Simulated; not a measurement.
**K (hcp type): how the settings move a single-point run**

How sensitive is a single-point run of K (hcp type) to its settings? A reference run comes first, then one run with altered input.

Program: an electronic-structure code. Level of theory: reference: DFT, PBEsol, all-electron PAW with datasets made for the crystal, scalar-relativistic. These are calculated values, not measurements.

1 further run of the same task is left out (it didn't finish). Runs told in other sessions of the task aren't counted.

## Step 1: Starting point

It takes space group P6_3/mmc (No. 194, hexagonal). Conventional cell: a = 3.439 Å, b = 3.439 Å, c = 5.571 Å, α = 90.00°, β = 90.00°, γ = 120.00°. Around K (site symmetry -6m2) lie 12 K at 3.42 to 3.44 Å.

Coordinates:

```
CELL_PARAMETERS angstrom
3.43894 0.00000 0.00000
-1.71947 2.97821 0.00000
0.00000 0.00000 5.57108
ATOMIC_POSITIONS crystal
K 0.33333 0.66667 0.25000
K 0.66667 0.33333 0.75000
```

## Step 2: Reference

File input.yaml:

```yaml
crystal:
  lattice:
    - [3.4389403882, 0.0, 0.0]
    - [-1.7194701941, 2.9782097382, 0.0]
    - [0.0, 0.0, 5.5710834288]
  atoms:
    - { symbol: K, position: [0.3333333333, 0.6666666667, 0.25] }
    - { symbol: K, position: [0.6666666667, 0.3333333333, 0.75] }
kpoints:
  mp_grid: { grid: [10, 10, 5] }
scf:
  occupations: { method: fermi_dirac, width: 0.05 }
hamiltonian:
  xc: pbesol
  pseudopotentials: { kind: all_electron, datasets: crystal }
output:
  forces: true
  stress: true
  eigenvalues: true
```

Started as:

```bash
dft run input.yaml --threads 1 --pin off --max-ram 2048MiB --backend cpu --events-out ev --progress --plain --runs-dir out
```

Excerpt of the output:

```text
[...]
Basis set: ecut = 240 eV, 513 PW (Γ), exchange–correlation on 36×36×60 points (8 copies of the dense FFT grid, shifted against one another)
[...]
k-points: 42 of 500
[...]
SCF iter   1: F=—  HF=-32723.545944 eV  |F-HF|=—  |Δ(HF+E_count)|=         —  Δρ=1.37e-2  dr2=1.77e-1  ethr=1.03e-3  ⟨swp⟩=5.2  Hψ=3318  notcnv=0
preconditioner: auto → none  [metal: Δε(μ)=0.034 eV  Ē_g=15.419 eV  σ=0.050 eV  W_gap=0.17  n_scr=8 (ndim 8)  ℏωp=18.4 eV  f_vac=0.000  D(μ)=2.53/eV (n_scr^D=22)  sad-step TF]
SCF iter   2: F=—  HF=-32723.492294 eV  |F-HF|=—  |Δ(HF+E_count)|=   5.37e-2  Δρ=8.09e-3  dr2=6.52e-2  ethr=9.83e-4  ⟨swp⟩=2.1  Hψ=1096  notcnv=0
[...]
SCF iter   5: F=—  HF=-32723.479004 eV  |F-HF|=—  |Δ(HF+E_count)|=   7.55e-5  Δρ=3.92e-5  dr2=7.60e-7  ethr=5.36e-7  ⟨swp⟩=2.4  Hψ=1235  notcnv=0  defer=2
SCF iter   6: F=-32723.479004 eV  HF=-32723.479005 eV  |F-HF|=2.04e-8  |Δ(HF+E_count)|=   3.50e-7  Δρ=7.56e-6  dr2=2.47e-8  ethr=4.22e-9  ⟨swp⟩=3.3  Hψ=1343  notcnv=0
[...]
SCF converged after 6 iterations
Free energy (F): -32723.479005 eV
[...]
E sigma→0 (E₀):  -32723.468873 eV
[...]
Fermi energy:    8.613426 eV
[...]
  P = ⅓ Tr σ = 16.3224 GPa (163.224 kbar)
[...]
```

Wall time 4.5 s (1 thread of Arm Neoverse V1, shared host); peak memory 0.32 GiB.

## Step 3: Changing settings: symmetry.detect false, mixing.algorithm anderson, mixing.beta 0.3, mixing.ndim 8

Changes to input.yaml since step 2:

```diff
@@ -8,2 +8,3 @@
     - { symbol: K, position: [0.6666666667, 0.3333333333, 0.75] }
+  symmetry: { detect: false }
 kpoints:
@@ -12,2 +13,3 @@
   occupations: { method: fermi_dirac, width: 0.05 }
+  mixing: { algorithm: anderson, beta: 0.3, ndim: 8 }
 hamiltonian:
```

Started as:

```bash
dft run input.yaml --threads 1 --pin off --max-ram 2048MiB --backend cpu --events-out ev --progress --plain --runs-dir out
```

What it wrote:

```text
hamiltonian.pseudopotentials.datasets: crystal makes datasets for this crystal and solves the spheres of its atoms anew in each pass: cutoff 240.0 eV, the density's 960.0 eV; for an error of 0.50 meV an atom under PBE, 1.0 meV for the cell; an energy difference from a run of another recipe may be off by several times the error for the cell, under r2SCAN by more, where some 0.1 meV an atom stays at smaller errors; K in spheres of 1.376 Å, 9 of its electrons in bands
Engine: dft
Pseudopotentials: kind: all_electron
Pseudopotential: K, paw, valence charge 9, recommended cutoff 240 eV (normal), Koelling and Harmon's equation, gaussian nucleus
Functional definition: PBEsol
  exchange = pbesol_x
  correlation = pbesol_c
Crystal: 2 atoms, lattice volume = 57.058 Å³
Basis set: ecut = 240 eV, 513 PW (Γ), exchange–correlation on 36×36×60 points (8 copies of the dense FFT grid, shifted against one another)
Bands: 13, of which v1, the nominal top of the filled ones, is band 9 counted from 1 (8 counted from 0)
Symmetry: 1 space group operations
k-points: 252 of 500 (time reversal used)
Non-local potential: K, projectors of the file, l = 0: 2, l = 1: 2, l = 2: 2
PAW form: soft (Blöchl's): semilocal exchange-correlation on the pseudo side does not see the compensation charge
PAW one-centre angular grid: K, 110 points (default); XC on its mesh's 1971 points in the sphere
Initial density: superposition of atomic densities (neutral atoms: chi_scale 0, normalization atom)
Initial wavefunctions: pseudopotential atomic-orbital guess
Functional: x = pbesol(κ = 0.804, μ = 0.12345679012345678), c = pbesol(β = 0.046)
iter 1 solved again at ethr=1.03e-3 eV; its pass at ethr=1.00e-1 eV (dr2=1.86e-1 eV) is discarded
SCF iter   1: F=—  HF=-32723.545947 eV  |F-HF|=—  |Δ(HF+E_count)|=         —  Δρ=1.37e-2  dr2=1.77e-1  ethr=1.03e-3  ⟨swp⟩=5.2  Hψ=19937  notcnv=0
preconditioner: auto → none  [metal: Δε(μ)=0.034 eV  Ē_g=15.419 eV  σ=0.050 eV  W_gap=0.16  n_scr=8 (ndim 8)  ℏωp=18.4 eV  f_vac=0.000  D(μ)=2.53/eV (n_scr^D=22)  sad-step TF]
SCF iter   2: F=—  HF=-32723.509275 eV  |F-HF|=—  |Δ(HF+E_count)|=   3.67e-2  Δρ=1.02e-2  dr2=1.02e-1  ethr=9.83e-4  ⟨swp⟩=2.0  Hψ=6554  notcnv=0  κ⁻¹=1.0e0(r=1)
iter 3 solved again at ethr=3.95e-5 eV; its pass at ethr=5.69e-4 eV (dr2=7.11e-3 eV) is discarded
SCF iter   3: F=—  HF=-32723.474898 eV  |F-HF|=—  |Δ(HF+E_count)|=   3.44e-2  Δρ=3.88e-3  dr2=7.11e-3  ethr=3.95e-5  ⟨swp⟩=2.1  Hψ=14613  notcnv=0  defer=15  κ⁻¹=4.1e-4(r=2)
SCF iter   4: F=—  HF=-32723.478108 eV  |F-HF|=—  |Δ(HF+E_count)|=   3.21e-3  Δρ=5.55e-4  dr2=1.12e-4  ethr=3.95e-5  ⟨swp⟩=2.0  Hψ=5739  notcnv=0  defer=5  κ⁻¹=5.7e-6(r=3)
SCF iter   5: F=—  HF=-32723.479021 eV  |F-HF|=—  |Δ(HF+E_count)|=   9.13e-4  Δρ=2.96e-4  dr2=2.45e-5  ethr=6.24e-7  ⟨swp⟩=3.2  Hψ=7781  notcnv=0  defer=9  κ⁻¹=5.7e-6(r=3)
SCF iter   6: F=—  HF=-32723.479006 eV  |F-HF|=—  |Δ(HF+E_count)|=   1.44e-5  Δρ=1.87e-4  dr2=8.91e-6  ethr=1.36e-7  ⟨swp⟩=2.0  Hψ=5735  notcnv=0  defer=1  κ⁻¹=5.0e-6(r=4)
SCF iter   7: F=—  HF=-32723.479003 eV  |F-HF|=—  |Δ(HF+E_count)|=   2.97e-6  Δρ=3.46e-5  dr2=1.99e-7  ethr=4.95e-8  ⟨swp⟩=2.0  Hψ=5670  notcnv=0  defer=1  κ⁻¹=1.8e-8(r=5)
SCF iter   8: F=—  HF=-32723.479004 eV  |F-HF|=—  |Δ(HF+E_count)|=   2.62e-7  Δρ=2.40e-5  dr2=2.38e-7  ethr=1.10e-9  ⟨swp⟩=3.5  Hψ=8190  notcnv=0  defer=1  κ⁻¹=7.5e-9(r=6)
SCF iter   9: F=-32723.479004 eV  HF=-32723.479004 eV  |F-HF|=1.41e-8  |Δ(HF+E_count)|=   5.23e-8  Δρ=6.95e-6  dr2=2.03e-8  ethr=1.10e-9  ⟨swp⟩=2.4  Hψ=5804  notcnv=0
SCF 1 converged in 9 iterations: F = -32723.479005 eV  dr2 = 2.03e-8
  Residual-converged pass: ⟨swp⟩=3.3  Hψ=7742  notcnv=0  max |occ|·‖R‖ = 5.2e-6 eV (tolerance 5.3e-6 eV)  dr2=2.02e-8  dr2_onsite=1.07e-8  max |Δocc| = 4.3e-9
SCF converged after 9 iterations
Stability not checked: this state was not tested for a lower state beside it, because the mixer in use, unlike msr1, does not test its closes by its own steps (another_mixer; see scf.mixing.algorithm and scf.lower_state_search)
Free energy (F): -32723.479005 eV
Harris-Foulkes:  -32723.479005 eV  (|F-HF|=1.41e-8)
Internal energy: -32723.458742 eV  (E = F + TS)
E sigma→0 (E₀):  -32723.468873 eV
Entropy (-TS):   -0.020263 eV (-10.131 meV/atom)
Past the cutoff: the bands carry plane waves up to 1.75 times it, of which those up to 1.5 times it add -0.000283 eV an atom, each by itself; the spheres take 0.000080 eV an atom off the energy for waves past 1.75 times it
By the cutoff:   a pressure is off by up to 0.005 GPa (1.2 times the spheres' own share and the shells' term, over an atom's volume, and 0.004 GPa: a bound that held against runs at twice the plane waves)
Past the cutoffs: a stress includes 0.0006 GPa for waves and charges beyond them, in addition to the slope of what the spheres take
In the spheres:  the bands' charges fall short by 1.5e-6 e at most (sound up to 1e-3)
Fermi energy:    8.613390 eV
--- Per-component energies (eV) ---
  The terms above E_closure are by the made datasets' own strengths, without shells solved beside the bands.
--- Forces (eV/Å), atoms counted from 1 ---
  atom   1  K      0.00000021     0.00000010     0.00000076
  atom   2  K     -0.00000003    -0.00000044    -0.00000043
  max |Σ_I F_I| component: 3.45e-7 eV/Å
--- Stress (GPa, compression-positive) ---
       16.157354      -0.000000       0.000000
       -0.000000      16.157354      -0.000000
        0.000000      -0.000000      16.651452
  P = ⅓ Tr σ = 16.3221 GPa (163.221 kbar)
--- Band table (eV; the first three rows and the last of 252) ---
  k-point 0: bands = ["-23.7484", "-23.5379", "-7.9350", "-6.8573", "-6.8573", "-6.7138", "-6.7138", "-6.7004", "5.1267", "8.4143", "10.6532"]
  k-point 1: bands = ["-23.7289", "-23.5586", "-7.8286", "-6.8438", "-6.8438", "-6.8326", "-6.7276", "-6.7276", "5.4202", "8.0945", "10.7441"]
  k-point 2: bands = ["-23.6771", "-23.6121", "-7.5405", "-7.1617", "-6.8081", "-6.8081", "-6.7637", "-6.7637", "6.2058", "7.2282", "11.1918"]
  k-point 251: bands = ["-23.5223", "-23.5015", "-7.8846", "-7.8092", "-7.0654", "-7.0260", "-6.9500", "-6.9420", "8.3568", "8.5924", "10.4875"]
```

Run time: 44 s. Hardware: 1 thread of Arm Neoverse V1, shared host; peak memory 0.75 GiB.

Same state: the changed use of symmetry and mixing leaves the energy within 0.5 meV/atom. Cost: 9 SCF cycles against 6, 44 s against 4.5 s.

## Step 4: Side by side

| run | ending | energy change | pressure (GPa) | gap (eV) | force (eV/Å) | cycles | time |
| --- | --- | --- | --- | --- | --- | --- | --- |
| reference | converged | 0 | 16.3 | 0.00 | 0.00 | 6 | 4.5 s |
| 1: symmetry.detect false, mixing.algorithm anderson, mixing.beta 0.3, mixing.ndim 8 | converged | 0.0 meV/atom | 16.3 | 0.00 | 0.00 | 9 | 44 s |

Residual by cycle in the longest SCF loop of each run; runs are numbered as in the table. The quantity is the density residual dr2, in eV.

```
cycle  reference    run 1
    1      0.177    0.177
    2     0.0652    0.102
    3    0.00106  0.00711
    4     9.7e-5   1.1e-4
    5     7.6e-7   2.4e-5
    6     2.5e-8   8.9e-6
    7          -   2.0e-7
    8          -   2.4e-7
    9          -   2.0e-8
```

**Reading.** With the changed use of symmetry and mixing the energy agrees within 0.5 meV/atom. Cost: 9 SCF cycles against 6, 44 s against 4.5 s. The structure is not at rest: the sound run finds 16 GPa, so these are no properties of the relaxed crystal. 
